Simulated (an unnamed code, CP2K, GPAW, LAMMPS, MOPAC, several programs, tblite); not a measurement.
# CdS from cheap methods to r2SCAN, part 2 of 3

CdS is computed with 12 methods, from the cheapest up to r2SCAN.

Several programs; a static lattice, no spin polarisation. Earlier steps stand in the parts before.

## (5) PBE/SZV (small basis, CP2K 2026.2)

The input, run.inp:

```
&GLOBAL
 PROJECT run
 RUN_TYPE ENERGY_FORCE
 PRINT_LEVEL LOW
&END GLOBAL
&FORCE_EVAL
 METHOD QS
 STRESS_TENSOR ANALYTICAL
 &DFT
  BASIS_SET_FILE_NAME BASIS_MOLOPT
  POTENTIAL_FILE_NAME GTH_POTENTIALS
  &QS
   EXTRAPOLATION USE_GUESS
  &END QS
  &MGRID
   CUTOFF 350
   REL_CUTOFF 50
  &END MGRID
  &XC
   &XC_FUNCTIONAL PBE
   &END XC_FUNCTIONAL
  &END XC
  &KPOINTS
   SCHEME MONKHORST-PACK 5 5 5
   SYMMETRY F
   FULL_GRID F
  &END KPOINTS
  &SCF
   ADDED_MOS 10
   EPS_SCF 1e-6
   MAX_SCF 80
   &DIAGONALIZATION
   &END DIAGONALIZATION
   &MIXING
    METHOD BROYDEN_MIXING
    ALPHA 0.3
   &END MIXING
   &SMEAR
    METHOD FERMI_DIRAC
    ELECTRONIC_TEMPERATURE [K] 232
   &END SMEAR
   &PRINT
    &ITERATION_INFO
    &END ITERATION_INFO
   &END PRINT
  &END SCF
  &PRINT
   &BAND_STRUCTURE
    FILE_NAME bands.bs
    ADDED_MOS 6
    &KPOINT_SET
     UNITS B_VECTOR
     SPECIAL_POINT 0.00000000 0.00000000 0.00000000
     NPOINTS 0
    &END KPOINT_SET
    &KPOINT_SET
     UNITS B_VECTOR
     SPECIAL_POINT 0.50000000 0.00000000 0.00000000
     NPOINTS 0
    &END KPOINT_SET
    &KPOINT_SET
     UNITS B_VECTOR
     SPECIAL_POINT 0.33333333 0.33333333 0.00000000
     NPOINTS 0
    &END KPOINT_SET
    &KPOINT_SET
     UNITS B_VECTOR
     SPECIAL_POINT 0.00000000 0.00000000 0.50000000
     NPOINTS 0
    &END KPOINT_SET
    &KPOINT_SET
     UNITS B_VECTOR
     SPECIAL_POINT 0.50000000 0.00000000 0.50000000
     NPOINTS 0
    &END KPOINT_SET
    &KPOINT_SET
     UNITS B_VECTOR
     SPECIAL_POINT 0.33333333 0.33333333 0.50000000
     NPOINTS 0
    &END KPOINT_SET
    &KPOINT_SET
     UNITS B_VECTOR
     SPECIAL_POINT 0.25000000 0.00000000 0.00000000
     NPOINTS 0
    &END KPOINT_SET
    &KPOINT_SET
     UNITS B_VECTOR
     SPECIAL_POINT 0.00000000 0.25000000 0.00000000
     NPOINTS 0
    &END KPOINT_SET
    &KPOINT_SET
     UNITS B_VECTOR
     SPECIAL_POINT 0.00000000 0.00000000 0.25000000
     NPOINTS 0
    &END KPOINT_SET
    &KPOINT_SET
     UNITS B_VECTOR
     SPECIAL_POINT 0.25000000 0.25000000 0.00000000
     NPOINTS 0
    &END KPOINT_SET
    &KPOINT_SET
     UNITS B_VECTOR
     SPECIAL_POINT 0.25000000 0.00000000 0.25000000
     NPOINTS 0
    &END KPOINT_SET
    &KPOINT_SET
     UNITS B_VECTOR
     SPECIAL_POINT 0.00000000 0.25000000 0.25000000
     NPOINTS 0
    &END KPOINT_SET
    &KPOINT_SET
     UNITS B_VECTOR
     SPECIAL_POINT 0.25000000 0.25000000 0.25000000
     NPOINTS 0
    &END KPOINT_SET
   &END BAND_STRUCTURE
  &END PRINT
 &END DFT
 &SUBSYS
  &CELL
   A 4.16460126 0.00000000 0.00000000
   B -2.08230063 3.60665049 0.00000000
   C 0.00000000 0.00000000 6.76601052
  &END CELL
  &COORD
   SCALED
   Cd 0.33333333 0.66666667 -0.00096311
   Cd 0.66666667 0.33333333 0.49903689
   S 0.33333333 0.66666667 0.37596311
   S 0.66666667 0.33333333 0.87596311
  &END COORD
  &KIND Cd
   BASIS_SET SZV-MOLOPT-SR-GTH
   POTENTIAL GTH-PBE
  &END KIND
  &KIND S
   BASIS_SET SZV-MOLOPT-SR-GTH
   POTENTIAL GTH-PBE
  &END KIND
 &END SUBSYS
 &PRINT
  &STRESS_TENSOR
  &END STRESS_TENSOR
  &FORCES
  &END FORCES
 &END PRINT
&END FORCE_EVAL
```

Launch:

```sh
> cp2k.psmp -i run.inp
```

Log, shortened:

```text
[...]
 CP2K| version string:                                       CP2K version 2026.2
[...]
                             - Atoms:                                          4
[...]
                             - Spherical basis functions:                     26
[...]
 Number of electrons:                                                         36
[...]
  *** SCF run converged in    10 steps ***
[...]
  Overlap energy of the core charge distribution:               0.00000000043059
  Self energy of the core charge distribution:               -196.07419812646702
  Core Hamiltonian energy:                                     59.96287910562437
  Hartree energy:                                              41.49876170435113
  Exchange-correlation energy:                                -17.91311470663198
  Electronic entropic energy:                                  -0.00000000000026
  Fermi energy:                                                 0.16315715471335
  Total energy:                                              -112.52567202269319
  Total energy (extrapolated to T->0):                       -112.52567202269306
[...]
 ENERGY| Total FORCE_EVAL ( QS ) energy [hartree]           -112.525664616149314
[...]
```

Hardware: 2 threads of Arm Neoverse V2, shared host.

Gap 0.89 eV; pressure -0.1 GPa.

Further single points at scaled volumes (the reference cell, shape and fractional coordinates held; logs not shown):

```
volume (Å³/atom)  energy (meV/atom, from the lowest)
           22.36                               104.1
           23.88                                22.8
           25.41                                 0.0
           26.93                                19.3
           28.46                                68.9
```

A third-order Birch-Murnaghan fit gives V₀ = 25.39 Å³ an atom and B₀ = 73 GPa, with shape and fractional coordinates held.

## (6) coarse PBE (low cutoff and mesh, the unnamed code)

The input, input.yaml:

```yaml
crystal:
  lattice:
    - [4.164601262, 0.0, 0.0]
    - [-2.082300631, 3.6066504895, 0.0]
    - [0.0, 0.0, 6.7660105241]
  atoms:
    - { symbol: Cd, position: [0.3333333333, 0.6666666667, -0.0009631138] }
    - { symbol: Cd, position: [0.6666666667, 0.3333333333, 0.4990368862] }
    - { symbol: S, position: [0.3333333333, 0.6666666667, 0.3759631138] }
    - { symbol: S, position: [0.6666666667, 0.3333333333, 0.8759631138] }
kpoints:
  mp_grid: { grid: [6, 6, 2] }
  band_path:
    path:
      - [0.0, 0.0, 0.0]
      - [0.5, 0.0, 0.0]
      - [0.3333333333, 0.3333333333, 0.0]
      - [0.0, 0.0, 0.5]
      - [0.5, 0.0, 0.5]
      - [0.3333333333, 0.3333333333, 0.5]
    npoints: 1
hamiltonian:
  xc: pbe
scf:
  occupations: { method: fermi_dirac, width: 0.02 }
  n_extra_bands: 5
output:
  forces: true
  stress: true
  eigenvalues: true
basis:
  ecutwfc: 260
```

Launch:

```sh
> dft run input.yaml --threads 2 --pin off --max-ram 2764MiB --backend cpu --events-out ev --progress --plain --runs-dir out
```

Log, shortened:

```text
Warning: basis.ecutwfc = 260 eV is below the records' recommended 420 eV, and the density's cutoff is lower with it unless basis.ecutrho_ratio is high enough to keep the records' density cutoff: compare with a run at a higher cutoff
Warning: RAYON_NUM_THREADS=2 ignored (pool sized by the plan → 2); use --threads N
scf.n_extra_bands = 5 over 26 filled bands (N_el = 52.0): the run solves 31 bands
[...]
Pseudopotentials: kind: paw
Pseudopotential: Cd, paw, valence charge 20, recommended cutoff 420 eV (normal), Cd.paw
[...]
Free energy (F): -18313.597360 eV
[...]
E sigma→0 (E₀):  -18313.597360 eV
Fermi energy:    7.163275 eV
[...]
--- Forces (eV/Å), atoms counted from 1 ---
  atom   1  Cd     0.00000000    -0.00000000     0.00419286
  atom   2  Cd    -0.00000000     0.00000000     0.00419286
  atom   3  S     -0.00000000    -0.00000000    -0.00424967
  atom   4  S      0.00000000     0.00000000    -0.00424967
[...]
--- Stress (GPa, compression-positive) ---
        1.537090       0.000000       0.000000
        0.000000       1.537090       0.000000
       -0.000000       0.000000       1.671922
  P = ⅓ Tr σ = 1.5820 GPa (15.820 kbar)
--- Band table (eV; the first three rows and the last of 14) ---
[...]
```

Wall time 1.1 s (2 threads of Arm Neoverse V2, shared host); peak memory 0.28 GiB.

Gap 1.20 eV; pressure 1.6 GPa.

Further single points at scaled volumes (the reference cell, shape and fractional coordinates held; logs not shown):

```
volume (Å³/atom)  energy (meV/atom, from the lowest)
           23.37                                59.4
           24.39                                11.1
           25.41                                 0.0
           26.42                                10.3
           27.44                                 3.5
           28.46                                28.1
```

No fit is made from these points.

## (7) GLLB-SC (model potential, GPAW 26.7.0)

GLLB-SC adds a derivative discontinuity to the Kohn-Sham gap; it has no energy to relax with.

The input, run.py:

```python
import json
from ase import Atoms
from gpaw import GPAW, PW, FermiDirac

atoms = Atoms(['Cd', 'Cd', 'S', 'S'],
              cell=[[4.164601, 0.0, 0.0], [-2.082301, 3.60665, 0.0], [0.0, 0.0, 6.766011]],
              scaled_positions=[[0.333333, 0.666667, -0.000963], [0.666667, 0.333333, 0.499037], [0.333333, 0.666667, 0.375963], [0.666667, 0.333333, 0.875963]],
              pbc=True)
calc = GPAW(mode=PW(400), xc='GLLBSC', kpts={'size': (6, 6, 4), 'gamma': True},
            occupations=FermiDirac(0.02), maxiter=100, legacy_gpaw=True, txt='gpaw.txt')
atoms.calc = calc
res = {'energy': atoms.get_potential_energy(force_consistent=True)}
res['electrons'] = calc.get_number_of_electrons()
res['k'] = calc.get_ibz_k_points().tolist()
res['levels'] = [calc.get_eigenvalues(kpt=i).tolist() for i in range(len(res['k']))]
points = [[0.0, 0.0, 0.0], [0.5, 0.0, 0.0], [0.333333, 0.333333, 0.0], [0.0, 0.0, 0.5], [0.5, 0.0, 0.5], [0.333333, 0.333333, 0.5]]
bands = calc.fixed_density(kpts=points, symmetry='off', nbands=round(res['electrons']) // 2 + 6, convergence={'bands': -2}, txt='bands.txt')
res['points'] = [bands.get_eigenvalues(kpt=i).tolist() for i in range(len(points))]
homo, lumo = bands.get_homo_lumo()
potential = calc.hamiltonian.xc.response.calculate_discontinuity_potential(homo, lumo)
res['discontinuity'] = bands.hamiltonian.xc.response.calculate_discontinuity(potential)
json.dump(res, open('results.json', 'w'))
print('free energy (eV):', round(res['energy'], 5))
```

Launch:

```sh
> python run.py
```

Log:

```text
___ ___ ___ _ _ _
 |   |   |_  | | | |
 | | | | | . | | | |
 |__ |  _|___|_____|  26.7.0
 |___|_|

OpenMP: False

Versions:

Paths:

Git-hashes:

OMP_NUM_THREADS: 1

Input parameters:
  kpts: {gamma: True,
         size: (6, 6, 4)}
  maxiter: 100
  mode: {ecut: 400.0,
         name: pw}
  occupations: {fixmagmom: False,
                name: fermi-dirac,
                width: 0.02}
  xc: GLLBSC

System changes: positions, numbers, cell, pbc, initial_charges, initial_magmoms

Initialize ...

species:
  Cd:
    name:    Cadmium
    id:
    Z:       48.0
    valence: 12
    core:    36
    charge:  0.0  # [|e|]
    compensation charges:
      type: gauss
      rc: 0.38  # [Å]
      lmax: 2
    cutoffs:
      filter: 2.12  # [Å]
      core: 2.62  # [Å]
    projectors
    | kind |    occ | energy [eV] | rcut [Å] |
    |------|--------|-------------|----------|
    |   5s |  2.000 |      -8.047 |    1.191 |
    |   5p |  0.000 |      -3.235 |    1.228 |
    |   4d | 10.000 |     -14.478 |    1.164 |
    |    s |        |      19.165 |    1.191 |
    |    p |        |      23.976 |    1.228 |
    |    d |        |      12.733 |    1.164 |

    Using partial waves for Cd as LCAO basis

  S:
    name:    Sulfur
    id:
    Z:       16.0
    valence: 6
    core:    10
    charge:  0.0  # [|e|]
    compensation charges:
      type: gauss
      rc: 0.24  # [Å]
      lmax: 2
    cutoffs:
      filter: 1.77  # [Å]
      core: 1.66  # [Å]
    projectors
    | kind |    occ | energy [eV] | rcut [Å] |
    |------|--------|-------------|----------|
    |   3s |  2.000 |     -20.260 |    0.974 |
    |   3p |  4.000 |     -10.120 |    0.979 |
    |    s |        |       6.952 |    0.974 |
    |    p |        |      17.091 |    0.979 |
    |    d |        |       0.000 |    0.900 |

    Using partial waves for S as LCAO basis

Reference energy: -325883.514532  # eV

Spin-paired calculation

Convergence criteria:
 Maximum [total energy] change in last 3 cyles: 0.0005 eV / valence electron
 Maximum integral of absolute [dens]ity change: 0.0001 electrons / valence electron
 Maximum integral of absolute [eigenst]ate change: 4e-08 eV^2 / valence electron
 Maximum number of scf [iter]ations: 100
 (Square brackets indicate name in SCF output, whereas a 'c' in
 the SCF output indicates the quantity has converged.)

Symmetries present (total): 1

  ( 1  0  0)
  ( 0  1  0)
  ( 0  0  1)

144 k-points: 6 x 6 x 4 Monkhorst-Pack grid + [1/12,1/12,1/8]
76 k-points in the irreducible part of the Brillouin zone
       k-points in crystal coordinates                weights
   0:     0.00000000    0.00000000    0.00000000          1/144
   1:     0.00000000    0.00000000    0.25000000          2/144
   2:     0.00000000    0.00000000    0.50000000          1/144
   3:     0.00000000    0.16666667   -0.25000000          2/144
   4:     0.00000000    0.16666667    0.00000000          2/144
   5:     0.00000000    0.16666667    0.25000000          2/144
   6:     0.00000000    0.16666667    0.50000000          2/144
   7:     0.00000000    0.33333333   -0.25000000          2/144
   8:     0.00000000    0.33333333    0.00000000          2/144
   9:     0.00000000    0.33333333    0.25000000          2/144
          ...
  75:     0.50000000    0.50000000    0.50000000          1/144

Wave functions: Plane wave expansion
  Cutoff energy: 400.000 eV
  Number of coefficients (min, max): 1811, 1858
  Pulay-stress correction: 0.000000 eV/Ang^3 (de/decut=0.000000)
  Using FFTW library
  ScaLapack parameters: grid=1x1, blocksize=None
  Wavefunction extrapolation:
    Improved wavefunction reuse through dual PAW basis

Occupation numbers: Fermi-Dirac:
  width: 0.0200  # eV

Eigensolver
   Davidson(niter=2)

Densities:
  Coarse grid: 20*20*32 grid
  Fine grid: 40*40*64 grid
  Total Charge: 0.000000

Density mixing:
  Method: separate
  Backend: msr1
  Linear mixing parameter: 0.05
  old densities: 10
  Width of damping distribution: 1.1
  Damping of long wavelength oscillations: 20

Hamiltonian:
  XC and Coulomb potentials evaluated on a 40*40*64 grid
  Using the GLLBSC Exchange-Correlation functional
  External potential:
    NoExternalPotential

XC parameters: GLLBSC functional being used consists of
  -----------------------------------------------------------------------
  | Weight | Module     | Description                                   |
  -----------------------------------------------------------------------
  |  1.000 | SCREENING  | GGA_X_PBE_SOL with 2 nearest neighbor stencil |
  |  1.000 | RESPONSE   | eps=0.0500 eV                                 |
  |  1.000 | XC         | GGA_C_PBE_SOL with 2 nearest neighbor stencil |
  -----------------------------------------------------------------------

Total number of cores used: 1

Number of atoms: 4
Number of atomic orbitals: 26
Number of bands in calculation: 26
Number of valence electrons: 36
Bands to converge: occupied

... initialized

Initializing position-dependent things.

Density initialized from atomic densities
Creating initial wave functions:
  26 bands from LCAO basis set

            S

            Cd
        S

        Cd

Atomic positions and initial magnetic moments

Positions:
   0 Cd    -0.000002    2.404435   -0.006516    ( 0.0000,  0.0000,  0.0000)
   1 Cd     2.082302    1.202215    3.376490    ( 0.0000,  0.0000,  0.0000)
   2 S     -0.000002    2.404435    2.543770    ( 0.0000,  0.0000,  0.0000)
   3 S      2.082302    1.202215    5.926775    ( 0.0000,  0.0000,  0.0000)

Unit cell:
           periodic     x           y           z      points  spacing
  1. axis:    yes    4.164601    0.000000    0.000000    20     0.1803
  2. axis:    yes   -2.082301    3.606650    0.000000    20     0.1803
  3. axis:    yes    0.000000    0.000000    6.766011    32     0.2114

  Lengths:   4.164601   4.164601   6.766011
  Angles:   90.000000  90.000000 120.000008

Effective grid spacing dv^(1/3) = 0.1995

iter:   1   -15.447551
iter:   2   -15.022970   -0.88  -1.11
iter:   3   -14.210088   -0.99  -1.08
iter:   4   -13.996140   -1.69  -1.23
iter:   5   -13.791796   -1.15  -1.20
iter:   6   -13.350503   -2.32  -1.64
iter:   7   -13.396195   -3.52  -1.92
iter:   8   -13.457290   -2.86  -2.10
iter:   9   -13.456665   -4.35  -3.16
iter:  10   -13.443922c  -4.66  -3.06
iter:  11   -13.453271c  -5.29  -3.07
iter:  12   -13.451951c  -5.61  -3.83
iter:  13   -13.451475c  -6.70  -3.98
iter:  14   -13.451025c  -7.28  -3.96
iter:  15   -13.450375c  -7.94c -4.30c

Converged after 15 iterations.

Dipole moment: (0.000000, -0.000000, 3.267790) |e|*Ang

Energy contributions relative to reference atoms: (reference = -325883.514532)

Kinetic:        +95.051237
Potential:      -87.182691
External:        +0.000000
XC:             -22.051416
Entropy (-ST):   -0.000000
Local:           +0.732495
SIC:             +0.000000
--------------------------
Free energy:    -13.450375
Extrapolated:   -13.450375

GLLBSC response reference energy: 1.80030 eV (from HOMO)

Showing only first 2 kpts
 Kpt  Band  Eigenvalues  Occupancy
  0    16      1.80091    2.00000
  0    17      1.80092    2.00000
  0    18      3.46361    0.00000
  0    19      4.93709    0.00000

  1    16      1.69391    2.00000
  1    17      1.69391    2.00000
  1    18      4.25293    0.00000
  1    19      5.01476    0.00000

Fermi level: 3.09713

Gap: 1.663 eV
Transition (v -> c):
  (s=0, k=0, n=17, [0.00, 0.00, 0.00]) -> (s=0, k=0, n=18, [0.00, 0.00, 0.00])
No difference between direct/indirect transitions

free energy (eV): -13.45038
```

Kohn-Sham gap 1.66 eV; with the derivative discontinuity of 0.74 eV the gap is 2.40 eV.

(Part 2 of 3 ends here.)
